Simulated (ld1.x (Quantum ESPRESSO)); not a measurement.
**A TM potential for caesium, from input to tests**

Do these settings give a usable potential? It is generated, then checked for transferability, scattering, ghosts and hardness.

Program: ld1.x (Quantum ESPRESSO) 7.5. Reference atom: PBEsol, scalar-relativistic, spherical and spin-unpolarised. All values are calculated.

### Step 1. Settings

The settings as typed:

- element: caesium (Cs, Z = 55)
- type: norm-conserving Troullier–Martins (Kleinman–Bylander form)
- frozen core: [Kr] 4d10
- valence charge: 9
- reference configuration: 5s2 5p6 5d0 6s1 6p0
- partial waves: 5s (bound): rc 2.40 bohr; 5p (bound): rc 1.30 bohr; 5d (bound, empty): rc 4.20 bohr
- occupied shells without a wave: 6s
- local potential: all-electron potential smoothed inside 2.10 bohr (lloc = -2)
- core correction: a·sin(br)/r model core inside 1.15 bohr

The nodes and maxima of the atom's own shells, from an earlier all-electron run, set the scale for the radii.

All-electron outer shells of the reference configuration (PBEsol, scalar-relativistic, ld1.x):

| shell | level (eV) | outermost node (bohr) | outermost maximum (bohr) |
| --- | --- | --- | --- |
| 4p | -160.62 | 0.36 | 0.67 |
| 4d | -74.20 | 0.33 | 0.72 |
| 5s | -26.79 | 0.82 | 1.54 |
| 5p | -13.55 | 0.89 | 1.79 |
| 6s | -2.08 | 2.11 | 4.80 |
| 6p | -0.73 | 2.61 | 6.64 |
| 5d | -0.38 | 1.06 | 3.42 |

### Step 2. Generating the potential

The input, Cs.in:

```
 &input
   title='Cs', zed=55., rel=1, dft='PBESOL', iswitch=3,
   config='[Xe] 5d0 6s1 6p0',
   nld=3, rlderiv=4.55, eminld=-4.0, emaxld=5.0, deld=0.02
 /
 &inputp
   pseudotype=2, tm=.true., lloc=-2, rcloc=2.10,
   nlcc=.true., rcore=1.15,
   file_pseudopw='Cs.UPF', file_wfcaegen='ae.wfc', file_wfcncgen='nc.wfc', file_beta='beta', file_chi='chi'
 /
3
5S  1  0   2.00   0.00  2.40  2.40  0.0
5P  2  1   6.00   0.00  1.30  1.30  0.0
5D  3  2   0.00   0.00  4.20  4.20  0.0
 &test
   configts(1)='5s2 5p6 5d0 6s1 6p0'
 /
```

The run is started by

```sh
$ ld1.x < Cs.in > Cs.out
```

What the program wrote to Cs.out (without the banner and most projector matrices):

```text
     Program LD1 v.7.5
     --------------------------- All-electron run ----------------------------

     Cs
     scalar relativistic calculation

     atomic number is 55.00
     dft =PBESOL   lsd =0 sic =0 latt =0  beta=0.20 tr2=1.0E-14
     Exchange-correlation= PBESOL
                           (   1   4  10   8   0   0   0)
     mesh =1251 r(mesh) = 101.25750 a.u. xmin = -7.00 dx = 0.01250
     1 Ry =  13.60569312 eV, c = 137.03599908

     n l     nl                  e(Ry)          e(Ha)          e(eV)
     1 0     1S 1( 2.00)     -2630.0025     -1315.0013    -35783.0072
     2 0     2S 1( 2.00)      -412.5654      -206.2827     -5613.2377
     2 1     2P 1( 6.00)      -370.1423      -185.0711     -5036.0419
     3 0     3S 1( 2.00)       -85.7545       -42.8773     -1166.7495
     3 1     3P 1( 6.00)       -72.1047       -36.0523      -981.0342
     4 0     4S 1( 2.00)       -16.1708        -8.0854      -220.0153
     4 1     4P 1( 6.00)       -11.8056        -5.9028      -160.6236
     3 2     3D 1(10.00)       -52.0581       -26.0291      -708.2868
     5 0     5S 1( 2.00)        -1.9689        -0.9844       -26.7881
     5 1     5P 1( 6.00)        -0.9956        -0.4978       -13.5452
     4 2     4D 1(10.00)        -5.4537        -2.7268       -74.2012
     5 2     5D 1( 0.00)        -0.0276        -0.0138        -0.3756
     6 0     6S 1( 1.00)        -0.1531        -0.0766        -2.0834
     6 1     6P 1( 0.00)        -0.0534        -0.0267        -0.7267

     final scf error:  6.1E-15 reached in  28 iterations

     Etot =  -15567.613527 Ry,   -7783.806764 Ha, -211808.172310 eV

     Ekin =   16401.525549 Ry,    8200.762775 Ha,  223154.123370 eV
     Encl =  -37679.645765 Ry,  -18839.822882 Ha, -512657.697259 eV
     Eh   =    6088.192687 Ry,    3044.096343 Ha,   82834.081369 eV
     Exc  =    -377.685998 Ry,    -188.842999 Ha,   -5138.679789 eV

     normalization and overlap integrals

     s(1S/1S) =  1.000000  <r> =   0.0261  <r2> =    0.0009  r(max) =   0.0169
     s(2S/2S) =  1.000000  <r> =   0.1122  <r2> =    0.0148  r(max) =   0.0947
     s(2P/2P) =  1.000000  <r> =   0.0982  <r2> =    0.0118  r(max) =   0.0765
     s(3S/3S) =  1.000000  <r> =   0.2992  <r2> =    0.1023  r(max) =   0.2739
     s(3P/3P) =  1.000000  <r> =   0.2971  <r2> =    0.1024  r(max) =   0.2672
     s(4S/4S) =  1.000000  <r> =   0.6949  <r2> =    0.5451  r(max) =   0.6409
     s(4P/4P) =  1.000000  <r> =   0.7397  <r2> =    0.6227  r(max) =   0.6738
     s(3D/3D) =  1.000000  <r> =   0.2736  <r2> =    0.0885  r(max) =   0.2215
     s(5S/5S) =  1.000000  <r> =   1.7396  <r2> =    3.4132  r(max) =   1.5375
     s(5P/5P) =  1.000000  <r> =   2.0855  <r2> =    4.9694  r(max) =   1.7863
     s(4D/4D) =  1.000000  <r> =   0.8370  <r2> =    0.8161  r(max) =   0.7172
     s(5D/5D) =  1.000000  <r> =   6.1365  <r2> =   49.0431  r(max) =   3.4218
     s(6S/6S) =  1.000000  <r> =   5.6799  <r2> =   36.7737  r(max) =   4.7954
     s(6P/6P) =  1.000000  <r> =   8.0148  <r2> =   73.6561  r(max) =   6.6370

     ------------------------ End of All-electron run ------------------------

     --------------------- Generating NC pseudopotential ---------------------

      Generating local potential from pseudized AE potential:
      Matching radius rcloc =   2.1000
      Enforcing V''(0)=0 (lloc=-2)

      Local pseudo, rcloc= 2.102 Estimated cut-off energy=     7.16 Ry

      Computing core charge for nlcc:

       r > 1.15 : true rho core
       r < 1.15 : rho core = a sin(br)/r    a=  16.52  b=   2.32

      Integrated core pseudo-charge :  11.74

      Wfc   5S  rcut= 2.381  Using Troullier-Martins method

      Wfc   5P  rcut= 1.307  Using Troullier-Martins method

      Wfc   5D  rcut= 4.232  Using Troullier-Martins method

     ------------------- End of pseudopotential generation -------------------

     [... the all-electron block is printed once more ...]


     Computing logarithmic derivative in   4.53324

       Warning: n=3, l=1 expected 1 nodes, found 0
       Setting wfc to zero for this iteration
       (This warning will only be printed once per wavefunction)

     Computing logarithmic derivative in   4.53324
     Computing the partial wave expansion
     R is outside the sphere for l=    0 j= 0.00
     R is outside the sphere for l=    1 j= 0.00
     R is outside the sphere for l=    2 j= 0.00

     ---------------------- Testing the pseudopotential ----------------------

     Cs
     scalar relativistic calculation

     atomic number is 55.00   valence charge is  9.00
     dft =PBESOL   lsd =0 sic =0 latt =0  beta=0.20 tr2=1.0E-14
     mesh =1251 r(mesh) = 101.25750 xmin = -7.00 dx = 0.01250

     n l     nl             e AE (Ry)        e PS (Ry)    De AE-PS (Ry)
     1 0     5S   1( 2.00)       -1.96889       -1.96889        0.00000
     2 1     5P   1( 6.00)       -0.99555       -0.99552       -0.00004
     3 2     5D   1( 0.00)       -0.02761       -0.02761       -0.00000
     2 0     6S   1( 1.00)       -0.15313       -0.15502        0.00189
     3 1     6P   1( 0.00)       -0.05341       -0.05341        0.00000

     eps = 4.4E-15  iter = 18

     Etot =  -15567.613527 Ry,   -7783.806764 Ha, -211808.172310 eV
     Etotps =   -59.487697 Ry,     -29.743848 Ha,    -809.371345 eV

     Ekin =      13.756426 Ry,       6.878213 Ha,     187.165712 eV
     Encl =     -77.757237 Ry,     -38.878619 Ha,   -1057.941109 eV
     Ehrt =      32.319496 Ry,      16.159748 Ha,     439.729141 eV
     Ecxc =     -26.575991 Ry,     -13.287996 Ha,    -361.584779 eV
     (Ecc =     -18.520689 Ry,      -9.260344 Ha,    -251.986808 eV)
     Epseu=      -1.230390 Ry,      -0.615195 Ha,     -16.740310 eV

     ---------------------- End of pseudopotential test ----------------------
```

It took 2 s on 1 thread, shared host. This counts the later configuration tests of the new file too.

Partial waves on a coarse radial grid (AE all-electron, PS pseudo):

```csv
r (bohr),5s AE,5s PS,5p AE,5p PS
0.210,0.3086,0.1082,0.2573,0.1473
0.420,-0.2829,0.2214,-0.2117,0.2938
0.630,-0.4127,0.3443,-0.3776,0.2465
0.840,0.0384,0.4786,-0.0895,0.2166
1.050,0.5004,0.6182,0.2780,0.3254
1.260,0.7800,0.7445,0.5572,0.5572
1.470,0.8854,0.8275,0.7202,0.7202
1.680,0.8732,0.8421,0.7871,0.7871
1.890,0.7954,0.7872,0.7866,0.7866
2.100,0.6892,0.6885,0.7443,0.7443
2.310,0.5773,0.5773,0.6791,0.6791
2.520,0.4721,0.4721,0.6042,0.6042
2.730,0.3793,0.3793,0.5278,0.5278
2.940,0.3007,0.3007,0.4548,0.4548
3.150,0.2360,0.2360,0.3878,0.3878
3.360,0.1838,0.1838,0.3282,0.3282
3.570,0.1422,0.1422,0.2761,0.2761
3.780,0.1095,0.1095,0.2312,0.2312
3.990,0.0841,0.0841,0.1929,0.1929
4.200,0.0643,0.0643,0.1606,0.1606
4.410,0.0491,0.0491,0.1334,0.1334
4.620,0.0374,0.0374,0.1107,0.1107
4.830,0.0285,0.0285,0.0918,0.0918
5.040,0.0217,0.0217,0.0760,0.0760
5.250,0.0165,0.0165,0.0629,0.0629
5.460,0.0125,0.0125,0.0520,0.0520
```

(Part 1 of 2 ends here.)
